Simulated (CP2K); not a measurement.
**PBE/TZV2P-MOLOPT-PBE-GTH (core potential) run of AlF3 (SMILES F[Al](F)F)**

What is the energy change on altering one bond length of AlF3 at PBE/TZV2P-MOLOPT-PBE-GTH (core potential)? 

The calculation is run with CP2K 2026.2.

2 further runs of the same task are left out: 2 set aside as unsound or not needed.

## Step 1: The system as given

AlF3 has 4 atoms, charge 0, and is taken as a singlet. As SMILES, `F[Al](F)F`. The shape is that of a PBE0-D4/def2-TZVP optimisation.

Bond lengths: F1–Al2 1.629 Å, Al2–F3 1.629 Å, Al2–F4 1.629 Å. Angles: F1–Al2–F3 120.0°, F1–Al2–F4 120.0°, F3–Al2–F4 120.0°.

## Step 2: A single-point energy at PBE/TZV2P-MOLOPT-PBE-GTH (core potential)

Input file molecule.inp:

```
&FORCE_EVAL
 METHOD QS
 &DFT
  BASIS_SET_FILE_NAME BASIS_MOLOPT_UZH
  POTENTIAL_FILE_NAME POTENTIAL_UZH
  &QS
   METHOD GPW
   EPS_DEFAULT 1.0E-10
  &END QS
  &MGRID
   CUTOFF 400
   REL_CUTOFF 50
   NGRIDS 4
  &END MGRID
  &POISSON
   PERIODIC NONE
   POISSON_SOLVER MULTIPOLE
  &END POISSON
  &SCF
   SCF_GUESS ATOMIC
   EPS_SCF 1.0E-06
   MAX_SCF 150
   ADDED_MOS 10
   &DIAGONALIZATION
    ALGORITHM STANDARD
   &END DIAGONALIZATION
   &MIXING
    METHOD BROYDEN_MIXING
    ALPHA 0.3
    NBUFFER 8
   &END MIXING
  &END SCF
  &XC
   &XC_FUNCTIONAL PBE
   &END XC_FUNCTIONAL
  &END XC
  &PRINT
   &MOMENTS
    PERIODIC F
    REFERENCE COM
    MAX_MOMENT 1
   &END MOMENTS
   &MO ON
    ENERGIES T
    OCCUPATION_NUMBERS T
    NDIGITS 6
    &EACH
     QS_SCF 0
    &END EACH
    ADD_LAST NUMERIC
   &END MO
   &HIRSHFELD OFF
   &END HIRSHFELD
  &END PRINT
 &END DFT
 &SUBSYS
  &CELL
   ABC 9.3 9.1 8.9
   PERIODIC NONE
  &END CELL
  &COORD
   F      0.859410    -0.722590     1.180170
   Al     0.000000    -0.000010     0.000000
   F     -1.440740    -0.612530    -0.450110
   F      0.581330     1.335130    -0.730040
  &END COORD
  &TOPOLOGY
   &CENTER_COORDINATES
   &END CENTER_COORDINATES
  &END TOPOLOGY
  &KIND F
   BASIS_SET TZV2P-MOLOPT-PBE-GTH-q7
   POTENTIAL GTH-PBE-q7
  &END KIND
  &KIND Al
   BASIS_SET TZV2P-MOLOPT-PBE-GTH-q3
   POTENTIAL GTH-PBE-q3
  &END KIND
 &END SUBSYS
&END FORCE_EVAL

&GLOBAL
 PROJECT_NAME molecule
 RUN_TYPE ENERGY
 PRINT_LEVEL MEDIUM
&END GLOBAL
```

Launch:

```sh
$ OMP_NUM_THREADS=1 cp2k.psmp -i molecule.inp > molecule.out 2>&1
```

Standard output, cut to the lines that bear on the results:

```text
CP2K| version string:                                       CP2K version 2026.2
[...]
 GLOBAL| Method name                                                        CP2K
[...]
 GLOBAL| Run type                                                         ENERGY
[...]
 DFT| Spin restricted Kohn-Sham (RKS) calculation                            RKS
 DFT| Multiplicity                                                             1
[...]
 DFT| Charge                                                                   0
[...]
 FUNCTIONAL| PBE:
 QS| Method:                                                                 GPW
[...]
 QS| Density cutoff [a.u.]:                                                200.0
[...]
 QS| Relative density cutoff [a.u.]:                                        25.0
[...]
                             - Atoms:                                          4
[...]
                             - Spherical basis functions:                    116
[...]
 Number of electrons:                                                         24
[...]
     1 NoMix/Diag. 0.30E+00    1.0     1.86755302       -74.6873458298 -7.47E+01
[...]
    17 Broy./Diag. 0.30E+00    1.2     0.00000036       -74.9927495261 -5.32E-06
  *** SCF run converged in    17 steps ***
[...]
  Overlap energy of the core charge distribution:               0.00000001368510
  Self energy of the core charge distribution:               -198.70161166027654
  Core Hamiltonian energy:                                     55.76687510707652
  Hartree energy:                                              82.84101897853220
  Exchange-correlation energy:                                -14.89903196514482
  Total energy:                                               -74.99274952612753
[...]
                     Mulliken Population Analysis
 #  Atom  Element  Kind  Atomic population                           Net charge
       1     F        1          7.481512                             -0.481512
       2     Al       2          1.555971                              1.444029
       3     F        1          7.481259                             -0.481259
       4     F        1          7.481257                             -0.481257
 # Total charge                             24.000000                 -0.000000
[...]
  Dipole moment [Debye]
    X=  0.5647349E-02 Y= -0.4438738E-02 Z= -0.5583769E-02  Total=      0.0090980
 ENERGY| Total FORCE_EVAL ( QS ) energy [hartree]            -74.992749526127525
[...]
```

It took 20 s on 1 thread of Arm Neoverse V1, shared host; peak memory 1.2 GiB.

## Step 3: The distorted shape at the same level

Input file qs.inp:

```
&force_eval
  method Quickstep
  &dft
    basis_set_file_name BASIS_MOLOPT_UZH
    potential_file_name POTENTIAL_UZH
    charge 0
    multiplicity 1
    # Quickstep
    &qs
      method GPW
      eps_default 1.0E-10
    &end
    &mgrid
      cutoff 400
      rel_cutoff 50
      ngrids 4
    &end
    # isolated system
    &poisson
      periodic NONE
      poisson_solver MULTIPOLE
    &end
    &scf
      scf_guess ATOMIC
      eps_scf 1.0E-06
      max_scf 100
      added_mos 5
      &diagonalization
        algorithm STANDARD
      &end
      &mixing
        method BROYDEN_MIXING
        alpha 0.4
        nbuffer 8
      &end
    &end
    &xc
      &xc_functional PBE
      &end
    &end
    # extra output
    &print
      &moments
        periodic F
        reference COM
        max_moment 1
      &end
      &mo ON
        energies T
        occupation_numbers T
        ndigits 6
        &each
          qs_scf 0
        &end
        add_last NUMERIC
      &end
      &hirshfeld OFF
      &end
    &end
  &end
  # atoms, cell and kinds
  &subsys
    &cell
      abc [angstrom] 10 9.3 8.9
      periodic NONE
    &end
    &coord
      F      1.579744    -0.416345     1.405214
      Al     0.720334     0.306235     0.225044
      F     -1.440740    -0.612530    -0.450110
      F      1.301664     1.641375    -0.504996
    &end
    &topology
      &center_coordinates
      &end
    &end
    &kind F
      basis_set TZV2P-MOLOPT-PBE-GTH-q7
      potential GTH-PBE-q7
    &end
    &kind Al
      basis_set TZV2P-MOLOPT-PBE-GTH-q3
      potential GTH-PBE-q3
    &end
  &end
&end

&global
  project qs
  run_type ENERGY
  print_level MEDIUM
&end
```

Launch:

```sh
$ OMP_NUM_THREADS=1 cp2k.psmp qs.inp > qs.out
```

Standard output, cut to the lines that bear on the results:

```text
CP2K| version string:                                       CP2K version 2026.2
[...]
 GLOBAL| Method name                                                        CP2K
[...]
 GLOBAL| Run type                                                         ENERGY
[...]
 DFT| Spin restricted Kohn-Sham (RKS) calculation                            RKS
 DFT| Multiplicity                                                             1
[...]
 DFT| Charge                                                                   0
[...]
 FUNCTIONAL| PBE:
 QS| Method:                                                                 GPW
[...]
 QS| Density cutoff [a.u.]:                                                200.0
[...]
 QS| Relative density cutoff [a.u.]:                                        25.0
[...]
                             - Atoms:                                          4
[...]
                             - Spherical basis functions:                    116
[...]
 Number of electrons:                                                         24
[...]
     1 NoMix/Diag. 0.40E+00    1.0     1.87954931       -74.5718165740 -7.46E+01
[...]
    19 Broy./Diag. 0.40E+00    1.2     0.00000055       -74.8822031748  1.93E-06
  *** SCF run converged in    19 steps ***
[...]
  Overlap energy of the core charge distribution:               0.00000000912354
  Self energy of the core charge distribution:               -198.70161166027654
  Core Hamiltonian energy:                                     55.29295183731563
  Hartree energy:                                              83.27371327465292
  Exchange-correlation energy:                                -14.74725663564946
  Total energy:                                               -74.88220317483392
[...]
                     Mulliken Population Analysis
 #  Atom  Element  Kind  Atomic population                           Net charge
       1     F        1          7.436720                             -0.436720
       2     Al       2          1.549621                              1.450379
       3     F        1          7.576923                             -0.576923
       4     F        1          7.436735                             -0.436735
 # Total charge                             24.000000                 -0.000000
[...]
  Dipole moment [Debye]
    X=  0.2486955E+01 Y=  0.1051465E+01 Z=  0.7705878E+00  Total=      2.8079047
 ENERGY| Total FORCE_EVAL ( QS ) energy [hartree]            -74.882203174833919
[...]
```

Run time: 22 s. Hardware: 1 thread of Arm Neoverse V1, shared host; peak memory 1.2 GiB.

## Step 4: Summary of results

At PBE/TZV2P-MOLOPT-PBE-GTH (core potential):

```
                                                          quantity         value
                                         first shape: total energy  -74.99275 Eh
                                        first shape: dipole moment        0.01 D
                                          first shape: HOMO energy      -9.65 eV
                                          first shape: LUMO energy      -2.37 eV
                                        first shape: HOMO–LUMO gap       7.28 eV
                                     distorted shape: total energy  -74.88220 Eh
                                    distorted shape: dipole moment        2.81 D
                                      distorted shape: HOMO energy      -7.47 eV
                                      distorted shape: LUMO energy      -4.58 eV
                                    distorted shape: HOMO–LUMO gap       2.89 eV
energy change with the Al2–F3 bond stretched from 1.629 to 2.443 Å      3.008 eV
```

In words: With the Al2–F3 bond stretched from 1.629 to 2.443 Å the energy rises by 3.01 eV (69 kcal/mol). The first shape isn't relaxed at this level, so the change isn't measured from a minimum.
